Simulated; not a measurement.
# SiGeF6: from a guess to a relaxed structure, part 3 of 4

Aim: relax a trial structure of SiGeF6 and see where it ends.

DFT PBE, scalar-relativistic, plane waves, PAW. Earlier steps stand in the parts before.

**4. Full relaxation**

The end of the coarse run is made exact in the group found at a tolerance of 0.06 Å and reduced to its primitive cell.

File input.yaml:

```yaml
crystal:
  lattice:
    - [5.9998102171, 0.0, 0.0]
    - [0.0, 5.9998102171, 0.0]
    - [0.0, 0.0, 5.9998102171]
  atoms:
    - { symbol: Si, position: [0.5, 0.5, 0.5] }
    - { symbol: Ge, position: [0.0, 0.0, 0.0] }
    - { symbol: F, position: [0.6978538631, 0.0, 0.0] }
    - { symbol: F, position: [0.3021461369, 0.0, 0.0] }
    - { symbol: F, position: [0.0, 0.6978538631, 0.0] }
    - { symbol: F, position: [0.0, 0.3021461369, 0.0] }
    - { symbol: F, position: [0.0, 0.0, 0.6978538631] }
    - { symbol: F, position: [0.0, 0.0, 0.3021461369] }
basis:
  ecutwfc: 420
kpoints:
  mp_grid: { grid: [6, 6, 6] }
hamiltonian:
  xc: pbe
scf:
  occupations: { method: gaussian, width: 0.1 }
output:
  forces: true
  stress: true
  eigenvalues: true
  write_density: true
  write_potential: true
  elf: true
  volumetric_format: npy
relax:
  adjacent_minimum: "off"
  f_tol: 0.01
  max_steps: 80
  cell: { stress_tol: 0.05 }
```

Run with:

```bash
$ dft run input.yaml --threads 1 --pin off --max-ram 2048MiB --backend cpu --events-out ev --progress --plain --runs-dir out
```

Log:

```text
Warning: RAYON_NUM_THREADS=1 ignored (pool sized by the plan → 1); use --threads N
[... 10 set-up lines as earlier in the session ...]
Crystal: 8 atoms, lattice volume = 215.980 Å³
Basis set: ecut = 420 eV, 4169 PW (Γ), exchange–correlation on 90×90×90 points (8 copies of the dense FFT grid, shifted against one another)
Bands: 38, of which v1, the nominal top of the filled ones, is band 30 counted from 1 (29 counted from 0)
[... 1 set-up line as earlier in the session ...]
Space group: Pm-3m (ITA 221), of the structure as read, at distance tolerance 6.0e-5 Å
k-points: 20 of 216
[... 10 set-up lines as earlier in the session ...]
SCF iter   1: F=—  HF=-9777.074120 eV  |F-HF|=—  |Δ(HF+E_count)|=         —  Δρ=3.51e-2  dr2=8.70e0  ethr=1.77e-3  ⟨swp⟩=7.0  Hψ=3187  notcnv=0
preconditioner: auto → Resta (q_TF=auto, 2.204 Å⁻¹)  ε∞=2.4  [insulator: Δε(μ)=3.624 eV  Ē_g=16.295 eV  σ=0.100 eV  W_gap=1.00  n_scr=32 (ndim 8)  ℏωp=19.6 eV  f_vac=0.435  D(μ)=0.00/eV (n_scr^D=0)  ε∞_Penn≈2.4]
SCF iter   2: F=—  HF=-9773.770357 eV  |F-HF|=—  |Δ(HF+E_count)|=    3.30e0  Δρ=1.83e-2  dr2=2.89e0  ethr=1.77e-3  ⟨swp⟩=3.3  Hψ=1604  notcnv=0  defer=70
SCF iter   3: F=—  HF=-9780.671508 eV  |F-HF|=—  |Δ(HF+E_count)|=    6.90e0  Δρ=1.48e-1  dr2=1.41e2  ethr=1.77e-3  ⟨swp⟩=5.2  Hψ=1683  notcnv=0  defer=20  recentre
SCF iter   4: F=—  HF=-9775.526433 eV  |F-HF|=—  |Δ(HF+E_count)|=    5.15e0  Δρ=3.05e-2  dr2=6.25e0  ethr=1.77e-3  ⟨swp⟩=4.8  Hψ=1645  notcnv=0  defer=20
SCF iter   5: F=—  HF=-9773.719441 eV  |F-HF|=—  |Δ(HF+E_count)|=    1.81e0  Δρ=2.18e-2  dr2=3.06e0  ethr=1.77e-3  ⟨swp⟩=3.0  Hψ=1446  notcnv=0  defer=70
SCF iter   6: F=—  HF=-9773.627794 eV  |F-HF|=—  |Δ(HF+E_count)|=   9.16e-2  Δρ=8.68e-2  dr2=4.48e1  ethr=1.77e-3  ⟨swp⟩=3.8  Hψ=1485  notcnv=0  defer=33  recentre
SCF iter   7: F=—  HF=-9773.587164 eV  |F-HF|=—  |Δ(HF+E_count)|=   4.06e-2  Δρ=2.17e-2  dr2=2.80e0  ethr=1.77e-3  ⟨swp⟩=3.5  Hψ=1098  notcnv=0  defer=20
SCF iter   8: F=—  HF=-9773.232652 eV  |F-HF|=—  |Δ(HF+E_count)|=   3.55e-1  Δρ=1.37e-2  dr2=1.13e0  ethr=1.77e-3  ⟨swp⟩=3.0  Hψ=1091  notcnv=0  defer=20
SCF iter   9: F=—  HF=-9773.290377 eV  |F-HF|=—  |Δ(HF+E_count)|=   5.77e-2  Δρ=3.82e-2  dr2=8.63e0  ethr=1.77e-3  ⟨swp⟩=1.6  Hψ=931  notcnv=0  defer=18  recentre
SCF iter  10: F=—  HF=-9773.206929 eV  |F-HF|=—  |Δ(HF+E_count)|=   8.34e-2  Δρ=1.26e-2  dr2=9.29e-1  ethr=1.77e-3  ⟨swp⟩=1.6  Hψ=760  notcnv=0  defer=19
SCF iter  11: F=—  HF=-9773.194773 eV  |F-HF|=—  |Δ(HF+E_count)|=   1.22e-2  Δρ=3.39e-3  dr2=6.91e-2  ethr=1.55e-3  ⟨swp⟩=1.0  Hψ=740  notcnv=0  defer=19
SCF iter  12: F=—  HF=-9773.193763 eV  |F-HF|=—  |Δ(HF+E_count)|=   1.01e-3  Δρ=1.89e-3  dr2=2.10e-2  ethr=1.15e-4  ⟨swp⟩=1.1  Hψ=922  notcnv=0  defer=19
SCF iter  13: F=—  HF=-9773.193356 eV  |F-HF|=—  |Δ(HF+E_count)|=   4.07e-4  Δρ=1.23e-4  dr2=1.05e-4  ethr=3.50e-5  ⟨swp⟩=1.0  Hψ=740  notcnv=0  defer=19
SCF iter  14: F=—  HF=-9773.193353 eV  |F-HF|=—  |Δ(HF+E_count)|=   2.61e-6  Δρ=2.42e-4  dr2=3.74e-4  ethr=1.76e-7  ⟨swp⟩=1.1  Hψ=741  notcnv=0  defer=19
SCF iter  15: F=—  HF=-9773.193348 eV  |F-HF|=—  |Δ(HF+E_count)|=   5.23e-6  Δρ=9.53e-5  dr2=5.66e-5  ethr=1.76e-7  ⟨swp⟩=1.0  Hψ=740  notcnv=0  defer=19
SCF iter  16: F=—  HF=-9773.193691 eV  |F-HF|=—  |Δ(HF+E_count)|=   3.44e-4  Δρ=5.37e-6  dr2=2.06e-8  ethr=1.67e-10  ⟨swp⟩=15.7  Hψ=5840  notcnv=0
SCF iter  17: F=—  HF=-9773.193691 eV  |F-HF|=—  |Δ(HF+E_count)|=   5.18e-8  Δρ=1.11e-5  dr2=6.75e-7  ethr=3.44e-11  ⟨swp⟩=2.0  Hψ=1144  notcnv=0  recentre
SCF iter  18: F=—  HF=-9773.193691 eV  |F-HF|=—  |Δ(HF+E_count)|=   2.50e-8  Δρ=4.68e-6  dr2=1.02e-7  ethr=3.44e-11  ⟨swp⟩=2.0  Hψ=1301  notcnv=0
SCF iter  19: F=-9773.193691 eV  HF=-9773.193691 eV  |F-HF|=4.37e-11  |Δ(HF+E_count)|=  2.56e-10  Δρ=2.06e-7  dr2=9.27e-11  ethr=3.44e-11  ⟨swp⟩=6.2  Hψ=3746  notcnv=0
SCF 1 converged in 19 iterations: F = -9773.193691 eV  dr2 = 9.27e-11
relax step   1: F+E_penalty+E_count = -9773.19369147 eV  Δ(F+E_penalty+E_count) = +0.000e0 eV  max|allowed force component| = 7.302e-3 eV/Å  Δτ_max = 0.0000 Å  P = +0.343 GPa  Ω = 215.980 Å³  (19 SCF iters, dr2 threshold 1.00e-7 eV, accepted)
Crystal: 8 atoms, lattice volume = 218.744 Å³
Basis set: ecut = 420 eV, 4337 PW (Γ), exchange–correlation on 90×90×90 points (8 copies of the dense FFT grid, shifted against one another)
[... 2 set-up lines as earlier in the session ...]
iter 1 solved again at ethr=9.52e-4 eV; its pass at ethr=3.10e-3 eV (dr2=5.71e-1 eV) is discarded
SCF iter   1: F=—  HF=-9773.200338 eV  |F-HF|=—  |Δ(HF+E_count)|=         —  Δρ=9.42e-3  dr2=5.68e-1  ethr=9.52e-4  ⟨swp⟩=1.0  Hψ=3308  notcnv=0
preconditioner: auto → LDOS  [metal: Δε(μ)=0.000 eV  Ē_g=13.829 eV  σ=0.100 eV  W_gap=0.00  n_scr=32 (ndim 8)  ℏωp=19.4 eV  f_vac=0.456  D(μ)=31.93/eV (n_scr^D=484)  β→1.0]
SCF iter   2: F=—  HF=-9773.183634 eV  |F-HF|=—  |Δ(HF+E_count)|=   1.67e-2  Δρ=2.55e-3  dr2=2.82e-2  ethr=9.46e-4  ⟨swp⟩=2.0  Hψ=860  notcnv=0
SCF iter   3: F=—  HF=-9773.192172 eV  |F-HF|=—  |Δ(HF+E_count)|=   8.54e-3  Δρ=6.47e-4  dr2=1.33e-3  ethr=4.70e-5  ⟨swp⟩=2.0  Hψ=1480  notcnv=0
SCF iter   4: F=—  HF=-9773.191342 eV  |F-HF|=—  |Δ(HF+E_count)|=   8.30e-4  Δρ=3.18e-4  dr2=4.17e-4  ethr=2.21e-6  ⟨swp⟩=2.0  Hψ=1284  notcnv=0
SCF iter   5: F=—  HF=-9773.191558 eV  |F-HF|=—  |Δ(HF+E_count)|=   2.17e-4  Δρ=8.84e-5  dr2=4.71e-5  ethr=6.95e-7  ⟨swp⟩=1.6  Hψ=1051  notcnv=0
SCF iter   6: F=—  HF=-9773.191913 eV  |F-HF|=—  |Δ(HF+E_count)|=   3.55e-4  Δρ=2.07e-5  dr2=8.89e-7  ethr=7.84e-8  ⟨swp⟩=2.0  Hψ=900  notcnv=0
SCF iter   7: F=-9773.191914 eV  HF=-9773.191914 eV  |F-HF|=6.80e-9  |Δ(HF+E_count)|=   3.82e-7  Δρ=3.79e-6  dr2=4.11e-8  ethr=4.89e-10  ⟨swp⟩=10.3  Hψ=5636  notcnv=0
SCF 2 converged in 7 iterations: F = -9773.191914 eV  dr2 = 4.11e-8
relax step   2: F+E_penalty+E_count = -9773.19191369 eV  Δ(F+E_penalty+E_count) = +1.778e-3 eV  max|allowed force component| = 1.805e-2 eV/Å  Δτ_max = 0.0070 Å  P = +0.161 GPa  Ω = 218.744 Å³  energy of the carried Pulay correction = -5.872e-3 eV  (7 SCF iters, dr2 threshold 2.93e-7 eV, accepted)
Crystal: 8 atoms, lattice volume = 220.211 Å³
iter 1 solved again at ethr=2.75e-4 eV; its pass at ethr=3.10e-3 eV (dr2=1.65e-1 eV) is discarded
SCF iter   1: F=—  HF=-9773.191754 eV  |F-HF|=—  |Δ(HF+E_count)|=         —  Δρ=5.08e-3  dr2=1.62e-1  ethr=2.75e-4  ⟨swp⟩=1.8  Hψ=2655  notcnv=0
preconditioner: auto → LDOS  [metal: Δε(μ)=0.025 eV  Ē_g=13.858 eV  σ=0.100 eV  W_gap=0.14  n_scr=32 (ndim 8)  ℏωp=19.4 eV  f_vac=0.459  D(μ)=28.54/eV (n_scr^D=436)  β→1.0]
SCF iter   2: F=—  HF=-9773.186407 eV  |F-HF|=—  |Δ(HF+E_count)|=   5.35e-3  Δρ=1.14e-3  dr2=4.57e-3  ethr=2.70e-4  ⟨swp⟩=2.0  Hψ=856  notcnv=0
SCF iter   3: F=—  HF=-9773.189252 eV  |F-HF|=—  |Δ(HF+E_count)|=   2.84e-3  Δρ=3.12e-4  dr2=3.25e-4  ethr=7.62e-6  ⟨swp⟩=2.0  Hψ=1515  notcnv=0
SCF iter   4: F=—  HF=-9773.189038 eV  |F-HF|=—  |Δ(HF+E_count)|=   2.14e-4  Δρ=1.46e-4  dr2=7.81e-5  ethr=5.41e-7  ⟨swp⟩=2.0  Hψ=1278  notcnv=0
SCF iter   5: F=—  HF=-9773.189509 eV  |F-HF|=—  |Δ(HF+E_count)|=   4.71e-4  Δρ=3.08e-5  dr2=5.43e-6  ethr=1.30e-7  ⟨swp⟩=2.8  Hψ=1394  notcnv=0
SCF iter   6: F=—  HF=-9773.189446 eV  |F-HF|=—  |Δ(HF+E_count)|=   6.28e-5  Δρ=5.77e-6  dr2=6.75e-8  ethr=9.06e-9  ⟨swp⟩=1.1  Hψ=762  notcnv=0
SCF iter   7: F=-9773.189446 eV  HF=-9773.189446 eV  |F-HF|=5.83e-9  |Δ(HF+E_count)|=   7.04e-8  Δρ=1.15e-6  dr2=1.98e-9  ethr=1.08e-10  ⟨swp⟩=9.5  Hψ=4919  notcnv=0
SCF 3 converged in 7 iterations: F = -9773.189446 eV  dr2 = 1.98e-9
relax step   3: F+E_penalty+E_count = -9773.18944584 eV  Δ(F+E_penalty+E_count) = +2.468e-3 eV  max|allowed force component| = 2.766e-3 eV/Å  Δτ_max = 0.0026 Å  P = +0.010 GPa  Ω = 220.211 Å³  energy of the carried Pulay correction = -8.957e-3 eV  (7 SCF iters, dr2 threshold 6.47e-8 eV, accepted)
[... 13 lines left out ...]
relax step   4: F+E_penalty+E_count = -9773.19969809 eV  Δ(F+E_penalty+E_count) = -1.025e-2 eV  max|allowed force component| = 2.984e-3 eV/Å  Δτ_max = 0.0000 Å  P = +0.106 GPa  Ω = 220.211 Å³  stress off target by 1.06e-1 GPa  SCF on the basis re-selected at this cell (its energy is not comparable with the rows above)  (8 SCF iters)
[... 13 lines left out ...]
relax step   5: F+E_penalty+E_count = -9773.19748541 eV  Δ(F+E_penalty+E_count) = +2.213e-3 eV  max|allowed force component| = 2.099e-3 eV/Å  Δτ_max = 0.0027 Å  P = +0.024 GPa  Ω = 221.464 Å³  energy of the carried Pulay correction = -2.677e-3 eV  (7 SCF iters, dr2 threshold 2.79e-8 eV, accepted)
iter 1 solved again at ethr=3.20e-7 eV; its pass at ethr=3.10e-3 eV (dr2=1.92e-4 eV) is discarded
SCF iter   1: F=—  HF=-9773.197416 eV  |F-HF|=—  |Δ(HF+E_count)|=         —  Δρ=1.03e-4  dr2=7.72e-6  ethr=3.20e-7  ⟨swp⟩=3.0  Hψ=4879  notcnv=0
preconditioner: auto → LDOS  [metal: Δε(μ)=0.004 eV  Ē_g=13.896 eV  σ=0.100 eV  W_gap=0.02  n_scr=32 (ndim 8)  ℏωp=19.3 eV  f_vac=0.459  D(μ)=24.01/eV (n_scr^D=340)  β→1.0]
SCF iter   2: F=—  HF=-9773.200009 eV  |F-HF|=—  |Δ(HF+E_count)|=   2.59e-3  Δρ=4.50e-5  dr2=7.91e-6  ethr=1.29e-8  ⟨swp⟩=2.5  Hψ=1402  notcnv=0
SCF iter   3: F=—  HF=-9773.200004 eV  |F-HF|=—  |Δ(HF+E_count)|=   5.81e-6  Δρ=1.42e-5  dr2=9.32e-7  ethr=1.29e-8  ⟨swp⟩=1.2  Hψ=765  notcnv=0
SCF iter   4: F=—  HF=-9773.199952 eV  |F-HF|=—  |Δ(HF+E_count)|=   5.11e-5  Δρ=8.90e-6  dr2=4.20e-7  ethr=1.55e-9  ⟨swp⟩=2.0  Hψ=1082  notcnv=0
SCF iter   5: F=—  HF=-9773.199952 eV  |F-HF|=—  |Δ(HF+E_count)|=   1.15e-8  Δρ=2.87e-6  dr2=5.84e-8  ethr=7.01e-10  ⟨swp⟩=1.0  Hψ=760  notcnv=0
SCF iter   6: F=—  HF=-9773.199952 eV  |F-HF|=—  |Δ(HF+E_count)|=   2.36e-8  Δρ=5.48e-7  dr2=3.15e-10  ethr=9.73e-11  ⟨swp⟩=1.0  Hψ=760  notcnv=0
SCF iter   7: F=—  HF=-9773.199952 eV  |F-HF|=—  |Δ(HF+E_count)|=   3.23e-8  Δρ=1.91e-7  dr2=2.91e-10  ethr=1.00e-12  ⟨swp⟩=8.0  Hψ=4203  notcnv=0
SCF iter   8: F=-9773.199952 eV  HF=-9773.199952 eV  |F-HF|=1.64e-11  |Δ(HF+E_count)|=  5.44e-10  Δρ=3.91e-8  dr2=2.88e-12  ethr=1.00e-12  ⟨swp⟩=3.9  Hψ=3328  notcnv=0
SCF 6 converged in 8 iterations: F = -9773.199952 eV  dr2 = 2.88e-12
relax step   6: F+E_penalty+E_count = -9773.19995245 eV  Δ(F+E_penalty+E_count) = -2.467e-3 eV  max|allowed force component| = 2.198e-3 eV/Å  Δτ_max = 0.0000 Å  P = +0.036 GPa  Ω = 221.464 Å³  stress off target by 3.59e-2 GPa  SCF on the basis re-selected at this cell (its energy is not comparable with the rows above)  (8 SCF iters)
basis re-selected at this cell: Δ(F+E_penalty+E_count) = -2.467e-3 eV, ΔP = +0.012 GPa vs the last step (what re-selecting the basis moved, of the pressure what is left beyond the Pulay correction that the steps carried, after the strain that the cell walked since its last selection, with what the two solves' SCF thresholds leave and, on support functions, any second-order correction that the steps lacked; it is no measure of the basis error at this ecutwfc). This SCF's stress stands 3.59e-2 GPa from its target on what of the cell is left free (relax.cell.stress_tol is 5.00e-2 GPa) and its largest allowed force component is 2.20e-3 eV/Å (relax.f_tol is 1.00e-2 eV/Å): within both
WARN: The input density's exchange-correlation potential varies sharply where the density is thin. Do not read a vacuum level from v_tot or v_xc, or from such a field of the output density. On a cell that repeats whose density bears no net charge and no dipole along the vacuum's axis use v_es (v_loc + v_h of the components); under efield.dipole_correction with no amplitude use v_es + v_field, which holds any external_charges[].barrier, or the levels of the report's work_function block, which leave it out; under a non-zero efield.amplitude the vacuum is tilted and has no level; on a cell that repeats and bears such a dipole with no correction it is tilted too, and efield.dipole_correction with no amplitude gives each side of its ramp a level where efield: is served; in a cell that repeats whose density bears a net charge (total_charge, or a fill off its count) it is curved and has none; of a slab under crystal.periodic whose density bears no net charge use v_es, which has a level on each side, short of where the two are joined; of another it falls or rises all the way out and has none; of a slab beside external_charges read slab_vacuum_level instead, which it has where they leave it neutral. The grid or the basis barely resolves most such structure, and the values can differ between equally converged runs; as a rule a tighter scf.convergence.dr2_threshold does not remove it. Where the density itself ripples (under the LDA too) a higher basis.ecutwfc lessens it. The files hold the spikes' plane waves up to the density's cutoff. Files: v_tot and the like, and their columns of v_z.tsv (output.write_potential); v_xc and the like, and their columns of v_comp_z.tsv (output.write_potential_components); where files of the output density stand in their place, no point of their own thin density is over the threshold below, and this is of outcome.potential() and, of a run that writes arrays (npy), the arrays of these names. Measured: with its Gaussian average of σ = 0.25 Å subtracted twice, the exchange-correlation potential is over 0.1 eV at 192 of the grid points where the equally averaged density (valence and model cores) is under 1e-3 e/Å³, and 0.568 eV at the most among them, at an averaged density of 9.7e-4 e/Å³. See output.write_potential in the manual, Limitations
SCF converged after 8 iterations
Free energy (F): -9773.199952 eV
Harris-Foulkes:  -9773.199952 eV  (|F-HF|=1.64e-11)
Internal energy: -9773.079649 eV  (E = F + TS)
E sigma→0 (E₀):  -9773.139801 eV
Entropy (-TS):   -0.120303 eV (-15.038 meV/atom)
Fermi energy:    -2.664078 eV
--- Per-component energies (eV) ---
  E_band       = -690.173912
  E_kinetic    = 1373.923048
  E_local      = -11390.689994  (includes V_loc(G=0)·N_el)
  E_nonlocal   = 893.584451
  E_hartree    = 4932.845093
  E_xc         = -599.173340
  E_vxc        = -711.106503  (∫ρ·V_xc dr)
  E_paw        = -3740.538655  (= ΣΔE_a)
  E_vpaw       = -721.587382  (= ΣTr[D̂ρ^β])
  E_aug_tail   = 0.012253  (compensation charges beyond the density's cutoff)
  E_ewald      = -1243.042505
  E_smearing   = -0.120303  (= −TS)
  E_closure    = 0.000000  (closes the sum)
  Σ components = -9773.199952   (vs F -9773.199952, Δ=0.00e0)
--- Forces (eV/Å), atoms counted from 1 ---
  atom   1  Si    -0.00000000     0.00000000    -0.00000000
  atom   2  Ge     0.00000000    -0.00000000    -0.00000000
  atom   3  F     -0.00219785    -0.00000000    -0.00000000
  atom   4  F      0.00219785     0.00000000     0.00000000
  atom   5  F      0.00000000    -0.00219785    -0.00000000
  atom   6  F     -0.00000000     0.00219785     0.00000000
  atom   7  F      0.00000000    -0.00000000    -0.00219785
  atom   8  F     -0.00000000     0.00000000     0.00219785
  max |Σ_I F_I| component: 2.46e-18 eV/Å
--- Stress (GPa, compression-positive) ---
        0.035858       0.000000       0.000000
        0.000000       0.035858      -0.000000
        0.000000      -0.000000       0.035858
  P = ⅓ Tr σ = 0.0359 GPa (0.359 kbar)
--- Band table (eV; the first three rows and the last of 20) ---
  k-point 0: bands = ["-25.1843", "-25.1843", "-24.3846", "-24.3846", "-24.3846", "-23.8143", "-22.6944", "-22.6944", "-22.6944", "-21.7319", "-21.7319", "-10.1473", "-9.0584", "-5.4837", "-5.4837", "-5.4837", "-4.3876", "-4.3876", "-4.2891", "-4.2891", "-4.2891", "-3.5591", "-3.5591", "-3.5591", "-3.4133", "-3.4133", "-3.4133", "-2.6648", "-2.6648", "-2.6648", "-2.5036", "-2.5036", "-2.5036", "3.3219", "5.0004", "5.0004", "5.4392", "6.3493"]
  k-point 1: bands = ["-25.1843", "-25.1798", "-24.3846", "-24.3846", "-24.3846", "-23.8020", "-22.7527", "-22.6944", "-22.6944", "-21.7318", "-21.6882", "-10.1456", "-9.0068", "-5.7391", "-5.4745", "-5.4745", "-4.3871", "-4.3371", "-4.3371", "-4.2886", "-4.1922", "-3.5609", "-3.5275", "-3.5275", "-3.4082", "-3.3726", "-3.3726", "-2.6922", "-2.6922", "-2.6644", "-2.5482", "-2.5092", "-2.5092", "3.5067", "5.0356", "5.0926", "5.4958", "6.2461"]
  k-point 2: bands = ["-25.1843", "-25.1707", "-24.3846", "-24.3846", "-24.3846", "-23.7745", "-22.8617", "-22.6944", "-22.6944", "-21.7318", "-21.6115", "-10.1421", "-8.8916", "-6.1400", "-5.4551", "-5.4551", "-4.4215", "-4.4215", "-4.3866", "-4.2881", "-3.9055", "-3.5647", "-3.4936", "-3.4936", "-3.4242", "-3.2610", "-3.2610", "-2.7619", "-2.7619", "-2.6643", "-2.6274", "-2.5205", "-2.5205", "3.9790", "4.9953", "5.1093", "5.9369", "6.0737"]
  k-point 19: bands = ["-25.1564", "-25.1564", "-24.3846", "-24.3846", "-24.3846", "-23.6392", "-22.9141", "-22.9141", "-22.9141", "-21.5042", "-21.5042", "-10.1274", "-8.2497", "-6.2931", "-6.2931", "-6.2931", "-4.6194", "-4.6194", "-4.6194", "-3.5010", "-3.5010", "-3.5010", "-3.2577", "-3.2577", "-3.2577", "-3.0091", "-3.0091", "-2.9663", "-2.9663", "-2.9663", "-2.5880", "-2.5880", "-2.5880", "5.3965", "5.3965", "5.3965", "5.5487", "6.7567"]
--- Relaxed structure (4 steps of the walk, 4 accepted, 2 SCFs on fresh bases) ---
  F+E_penalty+E_count = -9773.19995245 eV   max|allowed force component| = 2.198e-3 eV/Å   (the final SCF, on the basis selected at the relaxed cell)
  cell:  # Å, volume = 221.4644 Å³
    - [6.050175918901305, -2.0061770254033713e-34, 2.246918268451775e-34]
    - [1.845682863371101e-34, 6.050175918901305, -3.209883240645393e-35]
    - [3.2098832406453924e-35, -4.81482486096809e-35, 6.050175918901305]
  atoms:
    - { symbol: Si, position: [0.5, 0.5, 0.5] }
    - { symbol: Ge, position: [8.02496193503822e-36, 9.938834284582648e-20, 9.035303895075134e-21] }
    - { symbol: F, position: [0.6998992135795736, 9.938834284582652e-20, 9.035303895075117e-21] }
    - { symbol: F, position: [0.30010078642042615, 9.938834284582643e-20, 9.035303895075149e-21] }
    - { symbol: F, position: [-1.6049923870076442e-35, 0.6998992135795736, 9.035303895075126e-21] }
    - { symbol: F, position: [6.018721451278665e-36, 0.30010078642042615, 9.035303895075131e-21] }
    - { symbol: F, position: [-6.018721451278666e-36, 9.938834284582648e-20, 0.6998992135795736] }
    - { symbol: F, position: [6.018721451278665e-36, 9.938834284582648e-20, 0.30010078642042615] }
```

Run time: 46 s. Hardware: 1 thread of Intel Xeon 6975P-C (Granite Rapids), shared host; peak memory 0.66 GiB.

The steps of the relaxation:

| step | energy from step 1 (eV/cell) | largest force component (eV/Å) | pressure (GPa) | volume (Å³) |
| --- | --- | --- | --- | --- |
| 1 | 0.0000 | 0.0073 | 0.34 | 215.98 |
| 2 | 0.0018 | 0.0181 | 0.16 | 218.74 |
| 3 | 0.0042 | 0.0028 | 0.01 | 220.21 |
| 4 | -0.0060 | 0.0030 | 0.11 | 220.21 |
| 5 | -0.0038 | 0.0021 | 0.02 | 221.46 |
| 6 | -0.0063 | 0.0022 | 0.04 | 221.46 |

Step 1 is the start. Steps 4, 6 each repeat the geometry before them on a plane-wave basis chosen anew, so the energy can jump there without any move. The walk judges its steps with a correction for the finite basis (Pulay term) that this column leaves out, so accepted steps can climb here and lower ones be refused.

|  | before | after | change |
| --- | --- | --- | --- |
| a (Å) | 6.000 | 6.050 | +0.8 % |
| b (Å) | 6.000 | 6.050 | +0.8 % |
| c (Å) | 6.000 | 6.050 | +0.8 % |
| volume (Å³/atom) | 27.00 | 27.68 | +2.5 % |
| shortest distance (Å) | 1.813 | 1.816 | +0.2 % |
| space group (0.01 Å) | Pm-3m | Pm-3m | same |

The run keeps the 48 symmetry operations of the start, so it could not have lowered the symmetry.

Density in a lattice plane of the grid's cell (edges 6.05 and 6.05 Å, at 0.000 of the third edge), which holds Ge and F.

Ten even steps from ' ' (0.00 e/Å³) to '@' (57.41 e/Å³):
```
--::          ....              ....          ::
                                                
                                                
                                                
....                                          ..
::..                                          ..
....                                          ..
                                                
                                                
                                                
                                                
                                                
....                                          ..
::..                                          ..
....                                          ..
                                                
                                                
                                                
--::          ....              ....          ::
@@++..      ..::..              ..::..      ..++
```
Columns run along the first of these edges and rows up along the second, over one cell in 24 and 20 even steps from the bottom left corner. Atoms in the plane (fractional): Ge at (0.00, 0.00), F at (0.70, 0.00), F at (0.30, 0.00), F at (1.00, 0.70), F at (0.00, 0.30).

ELF in the same plane.

Values, 12 rows by 12 columns:
```
0.09 0.18 0.37 0.77 0.82 0.64 0.03 0.64 0.82 0.77 0.37 0.18
0.56 0.37 0.07 0.33 0.55 0.27 0.02 0.27 0.55 0.33 0.07 0.37
0.61 0.77 0.33 0.03 0.07 0.04 0.01 0.04 0.07 0.03 0.33 0.77
0.60 0.82 0.55 0.07 0.01 0.00 0.00 0.00 0.01 0.07 0.55 0.82
0.77 0.64 0.27 0.04 0.00 0.00 0.00 0.00 0.00 0.04 0.27 0.64
0.04 0.03 0.02 0.01 0.00 0.00 0.00 0.00 0.00 0.01 0.02 0.03
0.77 0.64 0.27 0.04 0.00 0.00 0.00 0.00 0.00 0.04 0.27 0.64
0.60 0.82 0.55 0.07 0.01 0.00 0.00 0.00 0.01 0.07 0.55 0.82
0.61 0.77 0.33 0.03 0.07 0.04 0.01 0.04 0.07 0.03 0.33 0.77
0.56 0.37 0.07 0.33 0.55 0.27 0.02 0.27 0.55 0.33 0.07 0.37
0.09 0.18 0.37 0.77 0.82 0.64 0.03 0.64 0.82 0.77 0.37 0.18
0.23 0.09 0.56 0.61 0.60 0.77 0.04 0.77 0.60 0.61 0.56 0.09
```
Columns run along the first of these edges and rows up along the second, over one cell in 12 and 12 even steps from the bottom left corner. Atoms in the plane (fractional): Ge at (0.00, 0.00), F at (0.70, 0.00), F at (0.30, 0.00), F at (1.00, 0.70), F at (0.00, 0.30).

Both are smooth fields of the valence electrons: close to the nuclei they are not physical.

Outside the cores ELF peaks at 0.95 in the shell around Si, 0.9 Å from Si; 0.84 beside F, off the lines to its neighbours, 0.5 Å from F.

(Continued in part 4 of 4.)
